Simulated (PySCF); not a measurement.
# Ways to converge the SCF of KAs (triplet), part 2 of 3

PySCF 2.14.0; each run moves one setting of the base script, with the edits that it forces. Earlier steps stand in the parts before.

### 4 Second-order solver on

Edit 2 changes second-order solver: off → on.

input.py

```python
from pyscf import gto, scf, mcscf, mrpt

mol = gto.M(
    atom='K 0 0 0; As 0 0 3.12',
    basis='3-21g',
    charge=0,
    spin=2,
    verbose=4,
)
mf = scf.ROHF(mol)
mf = mf.newton()
mf.kernel()
mc = mcscf.CASSCF(mf, 5, 6)
mc.kernel()
mc.analyze()
mrpt.NEVPT(mc).kernel()
mf.dip_moment()
print('orbital energies (hartree):', mf.mo_energy[..., max(0, mol.nelec[1]-3):mol.nelec[0]+3].round(4))
```

Run with:

```sh
> OMP_NUM_THREADS=1 python input.py
```

Standard output:

```text
[... 20 set-up lines left out, the same as in an earlier log ...]
******** <class 'pyscf.soscf.newton_ah.SecondOrderROHF'> ********
method = SecondOrderROHF
[... 5 set-up lines left out, the same as in an earlier log ...]
diis_space = 8
[... 7 set-up lines left out, the same as in an earlier log ...]
******** <class 'pyscf.scf.rohf.ROHF'> Newton solver flags ********
SCF tol = 1e-09
conv_tol_grad = None
max. SCF cycles = 50
[... 2 set-up lines left out, the same as in an earlier log ...]
max_cycle_inner = 12
max_stepsize = 0.05
ah_start_tol = 1e+09
ah_level_shift = 0
ah_conv_tol = 1e-12
ah_lindep = 1e-14
ah_start_cycle = 1
ah_max_cycle = 40
ah_grad_trust_region = 2.5
kf_interval = 4
kf_trust_region = 5
canonicalization = True
Set conv_tol_grad to 3.16228e-05
  HOMO = -0.209227376267987  LUMO = -0.0566890567114693  gap/eV = 4.15078
Initial guess E= -2819.56563531888  |g|= 0.167993
macro= 0  E= -2819.57963069255  delta_E= -0.0139954  |g|= 0.0122367  3 KF 9 JK
macro= 1  E= -2819.57969223253  delta_E= -6.154e-05  |g|= 0.00107705  2 KF 8 JK
macro= 2  E= -2819.57969223269  delta_E= -1.60981e-10  |g|= 1.30915e-05  1 KF 3 JK
Canonicalize SCF orbitals
macro X = 3  E=-2819.57969223269  |g|= 1.30915e-05  total 7 KF 24 JK
converged SCF energy = -2819.57969223269

******** <class 'pyscf.mcscf.mc1step.CASSCF'> ********
CAS (4e+2e, 5o), ncore = 23, nvir = 11
max_cycle_macro = 50
max_cycle_micro = 4
conv_tol = 1e-07
conv_tol_grad = None
orbital rotation max_stepsize = 0.02
orbital rotation threshold for CI restart = 0.01
augmented hessian ah_max_cycle = 30
augmented hessian ah_conv_tol = 1e-12
augmented hessian ah_linear dependence = 1e-14
augmented hessian ah_level shift = 1e-08
augmented hessian ah_start_tol = 2.5
augmented hessian ah_start_cycle = 3
augmented hessian ah_grad_trust_region = 3
kf_trust_region = 3
kf_interval = 4
ci_response_space = 4
ci_grad_trust_region = 3
with_dep4 0
natorb = False
canonicalization = True
sorting_mo_energy = False
ao2mo_level = 2
internal_rotation = False
******** <class 'pyscf.fci.direct_spin1.FCISolver'> ********
max. cycles = 50
conv_tol = 1e-08
davidson only = False
linear dependence = 1e-12
level shift = 0.001
max iter space = 12
nroots = 1
pspace_size = 400
spin = None
CASCI E = -2819.58095738328  S^2 = 2.0000000
Set conv_tol_grad to 0.000316228
macro iter   1 ( 21 JK    4 micro), CASSCF E = -2819.58621634092  dE = -5.25895763e-03  S^2 = 2.0000000
               |grad[o]|=0.00855  |grad[c]|=0.00848  |ddm|= 0.15  |maxRot[o]|=0.311
macro iter   2 ( 21 JK    4 micro), CASSCF E = -2819.59004546185  dE = -3.82912093e-03  S^2 = 2.0000000
               |grad[o]|=0.0304  |grad[c]|=0.0146  |ddm|=0.0713  |maxRot[o]|=0.205
macro iter   3 ( 20 JK    4 micro), CASSCF E = -2819.59049241236  dE = -4.46950502e-04  S^2 = 2.0000000
               |grad[o]|=0.0178  |grad[c]|=0.0109  |ddm|=0.0356  |maxRot[o]|=0.179
macro iter   4 ( 21 JK    4 micro), CASSCF E = -2819.59056868050  dE = -7.62681425e-05  S^2 = 2.0000000
               |grad[o]|=0.00773  |grad[c]|=0.00532  |ddm|=0.0162  |maxRot[o]|=0.00558
macro iter   5 (  7 JK    2 micro), CASSCF E = -2819.59061255940  dE = -4.38789020e-05  S^2 = 2.0000000
               |grad[o]|=0.00488  |grad[c]|=0.00355  |ddm|=0.00485  |maxRot[o]|=0.0699
macro iter   6 (  7 JK    2 micro), CASSCF E = -2819.59065409168  dE = -4.15322806e-05  S^2 = 2.0000000
               |grad[o]|=0.00446  |grad[c]|=0.00424  |ddm|=0.00573  |maxRot[o]|=0.0699
macro iter   7 (  7 JK    2 micro), CASSCF E = -2819.59068839411  dE = -3.43024331e-05  S^2 = 2.0000000
               |grad[o]|=0.00391  |grad[c]|=0.00483  |ddm|=0.00709  |maxRot[o]|=0.0699
macro iter   8 ( 16 JK    4 micro), CASSCF E = -2819.59068721457  dE =  1.17954505e-06  S^2 = 2.0000000
               |grad[o]|=0.00316  |grad[c]|=0.0103  |ddm|=0.0119  |maxRot[o]|=0.0899
macro iter   9 ( 21 JK    4 micro), CASSCF E = -2819.59069190685  dE = -4.69228098e-06  S^2 = 2.0000000
               |grad[o]|=0.0018  |grad[c]|=0.000702  |ddm|=0.00285  |maxRot[o]|=0.00503
macro iter  10 ( 21 JK    4 micro), CASSCF E = -2819.59069680516  dE = -4.89831473e-06  S^2 = 2.0000000
               |grad[o]|=0.00158  |grad[c]|=0.00191  |ddm|=0.00399  |maxRot[o]|=0.00311
macro iter  11 (  7 JK    2 micro), CASSCF E = -2819.59071129760  dE = -1.44924352e-05  S^2 = 2.0000000
               |grad[o]|=0.00124  |grad[c]|=0.00245  |ddm|=0.0019  |maxRot[o]|=0.0518
macro iter  12 (  7 JK    2 micro), CASSCF E = -2819.59072318191  dE = -1.18843141e-05  S^2 = 2.0000000
               |grad[o]|=0.00115  |grad[c]|=0.00355  |ddm|=0.00271  |maxRot[o]|=0.0602
macro iter  13 (  5 JK    1 micro), CASSCF E = -2819.59072857669  dE = -5.39478060e-06  S^2 = 2.0000000
               |grad[o]|=0.00098  |grad[c]|=0.00325  |ddm|=0.00388  |maxRot[o]|=0.0556
macro iter  14 (  9 JK    4 micro), CASSCF E = -2819.59073028862  dE = -1.71192596e-06  S^2 = 2.0000000
               |grad[o]|=0.000653  |grad[c]|=0.000102  |ddm|=0.00542  |maxRot[o]|=0.00462
macro iter  15 (  3 JK    1 micro), CASSCF E = -2819.59073033062  dE = -4.20031938e-08  S^2 = 2.0000000
               |grad[o]|=0.000121  |grad[c]|=4.61e-05  |ddm|=0.00053  |maxRot[o]|=0.000406
1-step CASSCF converged in  15 macro (193 JK  44 micro) steps
CASSCF canonicalization
Density matrix diagonal elements [1.99869911 1.82817453 1.         1.         0.17312636]
CASSCF energy = -2819.59073033062
CASCI E = -2819.59073033062  E(CI) = -6.90766684326491  S^2 = 2.0000000
Natural occ [1.99962026 1.86798758 1.         1.         0.13239216]
Natural orbital (expansion on meta-Lowdin AOs) in CAS space
               #1        #2        #3        #4        #5
0 K 1s           0.00028   0.00091  -0.00000  -0.00000  -0.00120
0 K 2s          -0.00009   0.00459  -0.00000  -0.00000  -0.00465
0 K 3s           0.00675   0.01338  -0.00000  -0.00000  -0.01406
0 K 4s           0.13946  -0.49723   0.00000   0.00000   0.81861
0 K 5s          -0.00079   0.07145   0.00000   0.00000  -0.14059
0 K 2px          0.00000  -0.00000  -0.00016  -0.00030  -0.00000
0 K 2py          0.00000  -0.00000  -0.00030   0.00016  -0.00000
0 K 2pz         -0.00048  -0.00061   0.00000   0.00000   0.00010
0 K 3px         -0.00000   0.00000   0.00003   0.00006   0.00000
0 K 3py         -0.00000   0.00000   0.00006  -0.00003   0.00000
0 K 3pz         -0.04676   0.01562  -0.00000  -0.00000   0.01373
0 K 4px         -0.00000   0.00000   0.02485   0.04749  -0.00000
0 K 4py         -0.00000   0.00000   0.04749  -0.02485   0.00000
0 K 4pz          0.01340   0.00557   0.00000   0.00000  -0.00219
0 K 5px         -0.00000  -0.00000  -0.00105  -0.00201  -0.00000
0 K 5py          0.00000   0.00000  -0.00201   0.00105  -0.00000
0 K 5pz          0.00337   0.06462  -0.00000  -0.00000  -0.13099
1 As 1s         -0.00116   0.00001  -0.00000  -0.00000  -0.00001
1 As 2s          0.00426  -0.00001  -0.00000  -0.00000  -0.00013
1 As 3s          0.06000  -0.00155  -0.00000  -0.00000   0.00166
1 As 4s          0.98249   0.04551  -0.00000  -0.00000  -0.12565
1 As 5s          0.05786   0.02049  -0.00000  -0.00000  -0.05961
1 As 2px        -0.00000   0.00000   0.00078   0.00149   0.00000
1 As 2py        -0.00000  -0.00000   0.00149  -0.00078  -0.00000
1 As 2pz        -0.00002   0.00150  -0.00000  -0.00000   0.00089
1 As 3px         0.00000  -0.00000  -0.00391  -0.00748  -0.00000
1 As 3py         0.00000   0.00000  -0.00748   0.00391   0.00000
1 As 3pz        -0.00208  -0.00714   0.00000   0.00000  -0.00527
1 As 4px         0.00000   0.00000   0.46275   0.88441   0.00000
1 As 4py        -0.00000  -0.00000   0.88441  -0.46275  -0.00000
1 As 4pz         0.02768   0.85971  -0.00000  -0.00000   0.50825
1 As 5px        -0.00000   0.00000   0.01243   0.02375  -0.00000
1 As 5py         0.00000  -0.00000   0.02375  -0.01243   0.00000
1 As 5pz         0.00181   0.03683  -0.00000  -0.00000  -0.12184
1 As 3dxy       -0.00000  -0.00000   0.00000  -0.00000   0.00000
1 As 3dyz       -0.00000  -0.00000   0.00060  -0.00032  -0.00000
1 As 3dz^2       0.07142   0.00093   0.00000   0.00000  -0.00181
1 As 3dxz       -0.00000   0.00000   0.00032   0.00060   0.00000
1 As 3dx2-y2     0.00000   0.00000   0.00000  -0.00000   0.00000
<mo_coeff-mcscf|mo_coeff-hf>  1      1        1.00000000
<mo_coeff-mcscf|mo_coeff-hf>  2      2        1.00000000
<mo_coeff-mcscf|mo_coeff-hf>  3      3        0.99999982
<mo_coeff-mcscf|mo_coeff-hf>  4      5        0.94926213
<mo_coeff-mcscf|mo_coeff-hf>  5      4        0.94926213
<mo_coeff-mcscf|mo_coeff-hf>  6      6        0.99999999
<mo_coeff-mcscf|mo_coeff-hf>  7      7        0.99999960
<mo_coeff-mcscf|mo_coeff-hf>  8      9        0.99934798
<mo_coeff-mcscf|mo_coeff-hf>  9      8        0.99934798
<mo_coeff-mcscf|mo_coeff-hf>  10     10       0.99999958
<mo_coeff-mcscf|mo_coeff-hf>  11     11       0.99997233
<mo_coeff-mcscf|mo_coeff-hf>  12     12       0.53686775
<mo_coeff-mcscf|mo_coeff-hf>  12     13       0.84366630
<mo_coeff-mcscf|mo_coeff-hf>  13     12       0.84366630
<mo_coeff-mcscf|mo_coeff-hf>  13     13      -0.53686775
<mo_coeff-mcscf|mo_coeff-hf>  14     14       0.99999601
<mo_coeff-mcscf|mo_coeff-hf>  15     16       0.99405844
<mo_coeff-mcscf|mo_coeff-hf>  16     15       0.99405844
<mo_coeff-mcscf|mo_coeff-hf>  17     17       0.60166336
<mo_coeff-mcscf|mo_coeff-hf>  17     18       0.79874960
<mo_coeff-mcscf|mo_coeff-hf>  18     17       0.79874960
<mo_coeff-mcscf|mo_coeff-hf>  18     18      -0.60166336
<mo_coeff-mcscf|mo_coeff-hf>  19     19       0.99746890
<mo_coeff-mcscf|mo_coeff-hf>  20     20       0.99982048
<mo_coeff-mcscf|mo_coeff-hf>  21     23       0.99968138
<mo_coeff-mcscf|mo_coeff-hf>  22     22       0.98186975
<mo_coeff-mcscf|mo_coeff-hf>  23     21       0.98186975
<mo_coeff-mcscf|mo_coeff-hf>  24     24       0.99703044
<mo_coeff-mcscf|mo_coeff-hf>  25     25       0.99760631
<mo_coeff-mcscf|mo_coeff-hf>  26     26       0.99892607
<mo_coeff-mcscf|mo_coeff-hf>  27     27       0.99892607
<mo_coeff-mcscf|mo_coeff-hf>  28     28       0.76100672
<mo_coeff-mcscf|mo_coeff-hf>  28     35       0.48244904
<mo_coeff-mcscf|mo_coeff-hf>  29     29       0.93051587
<mo_coeff-mcscf|mo_coeff-hf>  30     30       0.93051587
<mo_coeff-mcscf|mo_coeff-hf>  31     28      -0.45746252
<mo_coeff-mcscf|mo_coeff-hf>  31     31       0.88461803
<mo_coeff-mcscf|mo_coeff-hf>  32     32       0.92041409
<mo_coeff-mcscf|mo_coeff-hf>  33     33       0.98170600
<mo_coeff-mcscf|mo_coeff-hf>  34     34       0.98170600
<mo_coeff-mcscf|mo_coeff-hf>  35     35       0.83752168
<mo_coeff-mcscf|mo_coeff-hf>  36     36       0.98643027
<mo_coeff-mcscf|mo_coeff-hf>  37     37      -0.51287627
<mo_coeff-mcscf|mo_coeff-hf>  37     38       0.85814521
<mo_coeff-mcscf|mo_coeff-hf>  38     37       0.85814521
<mo_coeff-mcscf|mo_coeff-hf>  38     38       0.51287627
<mo_coeff-mcscf|mo_coeff-hf>  39     39       0.97553425
** Largest CI components **
  [alpha occ-orbitals] [beta occ-orbitals]            CI coefficient
  [0 1 2 3]            [0 1]                           0.926433640309
  [0 1 2 3]            [0 4]                          -0.285349530369
  [0 1 2 4]            [0 3]                          -0.110418341856
  [0 1 3 4]            [0 2]                           0.110418341856
  [0 2 3 4]            [0 4]                          -0.175143800951
 ** Mulliken pop on meta-lowdin orthogonal AOs  **
 ** Mulliken pop  **
pop of  0 K 1s            2.00000
pop of  0 K 2s            1.99994
pop of  0 K 3s            1.99957
pop of  0 K 4s            0.59063
pop of  0 K 5s            0.01222
pop of  0 K 2px           2.00000
pop of  0 K 2py           2.00000
pop of  0 K 2pz           1.99999
pop of  0 K 3px           1.99996
pop of  0 K 3py           1.99996
pop of  0 K 3pz           1.99957
pop of  0 K 4px           0.00290
pop of  0 K 4py           0.00290
pop of  0 K 4pz           0.00044
pop of  0 K 5px           0.00004
pop of  0 K 5py           0.00004
pop of  0 K 5pz           0.01012
pop of  1 As 1s           2.00000
pop of  1 As 2s           1.99997
pop of  1 As 3s           1.99977
pop of  1 As 4s           1.95763
pop of  1 As 5s           0.00843
pop of  1 As 2px          1.99998
pop of  1 As 2py          1.99998
pop of  1 As 2pz          1.99998
pop of  1 As 3px          1.99981
pop of  1 As 3py          1.99981
pop of  1 As 3pz          1.99984
pop of  1 As 4px          0.99649
pop of  1 As 4py          0.99649
pop of  1 As 4pz          1.41732
pop of  1 As 5px          0.00085
pop of  1 As 5py          0.00085
pop of  1 As 5pz          0.00464
pop of  1 As 3dxy         2.00000
pop of  1 As 3dyz         1.99997
pop of  1 As 3dz^2        1.99995
pop of  1 As 3dxz         1.99997
pop of  1 As 3dx2-y2      2.00000
 ** Mulliken atomic charges  **
charge of    0K =      0.38172
charge of    1As =     -0.38172
Mulliken spin population analysis on meta-Lowdin AOs:
 ** Mulliken pop on meta-lowdin orthogonal AOs  **
 ** Mulliken pop  **
pop of  0 K 1s           -0.00000
pop of  0 K 2s           -0.00001
pop of  0 K 3s           -0.00009
pop of  0 K 4s           -0.18618
pop of  0 K 5s           -0.00454
pop of  0 K 2px           0.00000
pop of  0 K 2py           0.00000
pop of  0 K 2pz          -0.00000
pop of  0 K 3px           0.00000
pop of  0 K 3py           0.00000
pop of  0 K 3pz           0.00012
pop of  0 K 4px           0.00280
pop of  0 K 4py           0.00280
pop of  0 K 4pz          -0.00001
pop of  0 K 5px           0.00001
pop of  0 K 5py           0.00001
pop of  0 K 5pz          -0.00382
pop of  1 As 1s          -0.00000
pop of  1 As 2s           0.00000
pop of  1 As 3s          -0.00000
pop of  1 As 4s          -0.00255
pop of  1 As 5s          -0.00053
pop of  1 As 2px          0.00000
pop of  1 As 2py          0.00000
pop of  1 As 2pz          0.00000
pop of  1 As 3px          0.00007
pop of  1 As 3py          0.00007
pop of  1 As 3pz          0.00002
pop of  1 As 4px          0.97186
pop of  1 As 4py          0.97186
pop of  1 As 4pz          0.24860
pop of  1 As 5px          0.00070
pop of  1 As 5py          0.00070
pop of  1 As 5pz         -0.00190
pop of  1 As 3dxy         0.00000
pop of  1 As 3dyz         0.00000
pop of  1 As 3dz^2       -0.00000
pop of  1 As 3dxz         0.00000
pop of  1 As 3dx2-y2      0.00000
 ** Mulliken atomic charges  **
charge of    0K =     19.18891
charge of    1As =     30.81109
spop of 0 K 1s         -0.00000
spop of 0 K 2s         -0.00001
spop of 0 K 3s         -0.00009
spop of 0 K 4s         -0.18618
spop of 0 K 5s         -0.00454
spop of 0 K 2px         0.00000
spop of 0 K 2py         0.00000
spop of 0 K 2pz        -0.00000
spop of 0 K 3px         0.00000
spop of 0 K 3py         0.00000
spop of 0 K 3pz         0.00012
spop of 0 K 4px         0.00280
spop of 0 K 4py         0.00280
spop of 0 K 4pz        -0.00001
spop of 0 K 5px         0.00001
spop of 0 K 5py         0.00001
spop of 0 K 5pz        -0.00382
spop of 1 As 1s        -0.00000
spop of 1 As 2s         0.00000
spop of 1 As 3s        -0.00000
spop of 1 As 4s        -0.00255
spop of 1 As 5s        -0.00053
spop of 1 As 2px        0.00000
spop of 1 As 2py        0.00000
spop of 1 As 2pz        0.00000
spop of 1 As 3px        0.00007
spop of 1 As 3py        0.00007
spop of 1 As 3pz        0.00002
spop of 1 As 4px        0.97186
spop of 1 As 4py        0.97186
spop of 1 As 4pz        0.24860
spop of 1 As 5px        0.00070
spop of 1 As 5py        0.00070
spop of 1 As 5pz       -0.00190
spop of 1 As 3dxy       0.00000
spop of 1 As 3dyz       0.00000
spop of 1 As 3dz^2     -0.00000
spop of 1 As 3dxz       0.00000
spop of 1 As 3dx2-y2    0.00000
Mulliken atomic spins:
spin of  0K =     -0.18891
spin of  1As =      2.18891

******** <class 'pyscf.mrpt.nevpt2.NEVPT'> ********
NEVPT2 (4e+2e, 5o), ncore = 23, nvir = 11
root = 0
Natural occ [1.99962026 1.86798758 1.         1.         0.13239216]
Natural orbital (expansion on meta-Lowdin AOs) in CAS space
               #1        #2        #3        #4        #5
0 K 1s           0.00028   0.00091  -0.00000  -0.00000  -0.00120
0 K 2s          -0.00009   0.00459  -0.00000  -0.00000  -0.00465
0 K 3s           0.00675   0.01338  -0.00000  -0.00000  -0.01406
0 K 4s           0.13946  -0.49723   0.00000   0.00000   0.81861
0 K 5s          -0.00079   0.07145   0.00000   0.00000  -0.14059
0 K 2px          0.00000  -0.00000  -0.00016  -0.00030  -0.00000
0 K 2py          0.00000  -0.00000  -0.00030   0.00016  -0.00000
0 K 2pz         -0.00048  -0.00061   0.00000   0.00000   0.00010
0 K 3px         -0.00000   0.00000   0.00003   0.00006   0.00000
0 K 3py         -0.00000   0.00000   0.00006  -0.00003   0.00000
0 K 3pz         -0.04676   0.01562  -0.00000  -0.00000   0.01373
0 K 4px         -0.00000   0.00000   0.02485   0.04749  -0.00000
0 K 4py         -0.00000   0.00000   0.04749  -0.02485   0.00000
0 K 4pz          0.01340   0.00557   0.00000   0.00000  -0.00219
0 K 5px         -0.00000  -0.00000  -0.00105  -0.00201  -0.00000
0 K 5py          0.00000   0.00000  -0.00201   0.00105  -0.00000
0 K 5pz          0.00337   0.06462  -0.00000  -0.00000  -0.13099
1 As 1s         -0.00116   0.00001  -0.00000  -0.00000  -0.00001
1 As 2s          0.00426  -0.00001  -0.00000  -0.00000  -0.00013
1 As 3s          0.06000  -0.00155  -0.00000  -0.00000   0.00166
1 As 4s          0.98249   0.04551  -0.00000  -0.00000  -0.12565
1 As 5s          0.05786   0.02049  -0.00000  -0.00000  -0.05961
1 As 2px        -0.00000   0.00000   0.00078   0.00149   0.00000
1 As 2py        -0.00000  -0.00000   0.00149  -0.00078  -0.00000
1 As 2pz        -0.00002   0.00150  -0.00000  -0.00000   0.00089
1 As 3px         0.00000  -0.00000  -0.00391  -0.00748  -0.00000
1 As 3py         0.00000   0.00000  -0.00748   0.00391   0.00000
1 As 3pz        -0.00208  -0.00714   0.00000   0.00000  -0.00527
1 As 4px         0.00000   0.00000   0.46275   0.88441   0.00000
1 As 4py        -0.00000  -0.00000   0.88441  -0.46275  -0.00000
1 As 4pz         0.02768   0.85971  -0.00000  -0.00000   0.50825
1 As 5px        -0.00000   0.00000   0.01243   0.02375  -0.00000
1 As 5py         0.00000  -0.00000   0.02375  -0.01243   0.00000
1 As 5pz         0.00181   0.03683  -0.00000  -0.00000  -0.12184
1 As 3dxy       -0.00000  -0.00000   0.00000  -0.00000   0.00000
1 As 3dyz       -0.00000  -0.00000   0.00060  -0.00032  -0.00000
1 As 3dz^2       0.07142   0.00093   0.00000   0.00000  -0.00181
1 As 3dxz       -0.00000   0.00000   0.00032   0.00060   0.00000
1 As 3dx2-y2     0.00000   0.00000   0.00000  -0.00000   0.00000
<CAS-nat-orb|mo-hf>  24     24       0.99350253
<CAS-nat-orb|mo-hf>  25     25       0.98329725
<CAS-nat-orb|mo-hf>  26     26       0.88988842
<CAS-nat-orb|mo-hf>  26     27       0.45381924
<CAS-nat-orb|mo-hf>  27     26      -0.45381924
<CAS-nat-orb|mo-hf>  27     27       0.88988842
<CAS-nat-orb|mo-hf>  28     28       0.74721553
<CAS-nat-orb|mo-hf>  28     35       0.48443083
Sr    (-1)',   E = -0.00779429632177
Si    (+1)',   E = -0.00003961136615
Sijrs (0)  ,   E = -0.00213532785518
Sijr  (+1) ,   E = -0.00096132137424
Srsi  (-1) ,   E = -0.00069455800488
Srs   (-2) ,   E = -0.00807025308845
Sij   (+2) ,   E = -0.00007535840822
Sir   (0)' ,   E = -0.00082170531503
Nevpt2 Energy = -0.020592431733920
Dipole moment(X, Y, Z, Debye):  0.00000, -0.00000, -10.95811
orbital energies (hartree): [-0.9574 -0.584  -0.1958 -0.063  -0.063  -0.0122  0.0281  0.0281]
```

It took 2.1 s on 1 thread of Arm Neoverse V2, shared host.

Result: E(SCF) = -2819.579692 Eh (no change), 3 macro-iterations, E(CAS) − E(SCF) = -0.01104 Eh, NEVPT2 = -0.02059 Eh, μ = 10.96 D (of the SCF density).

Natural occupations of the active orbitals: 2.00, 1.87, 1.00, 1.00, 0.13. 2 lie more than 0.1 from a whole number, so several configurations matter.

(Continued in part 3 of 3.)
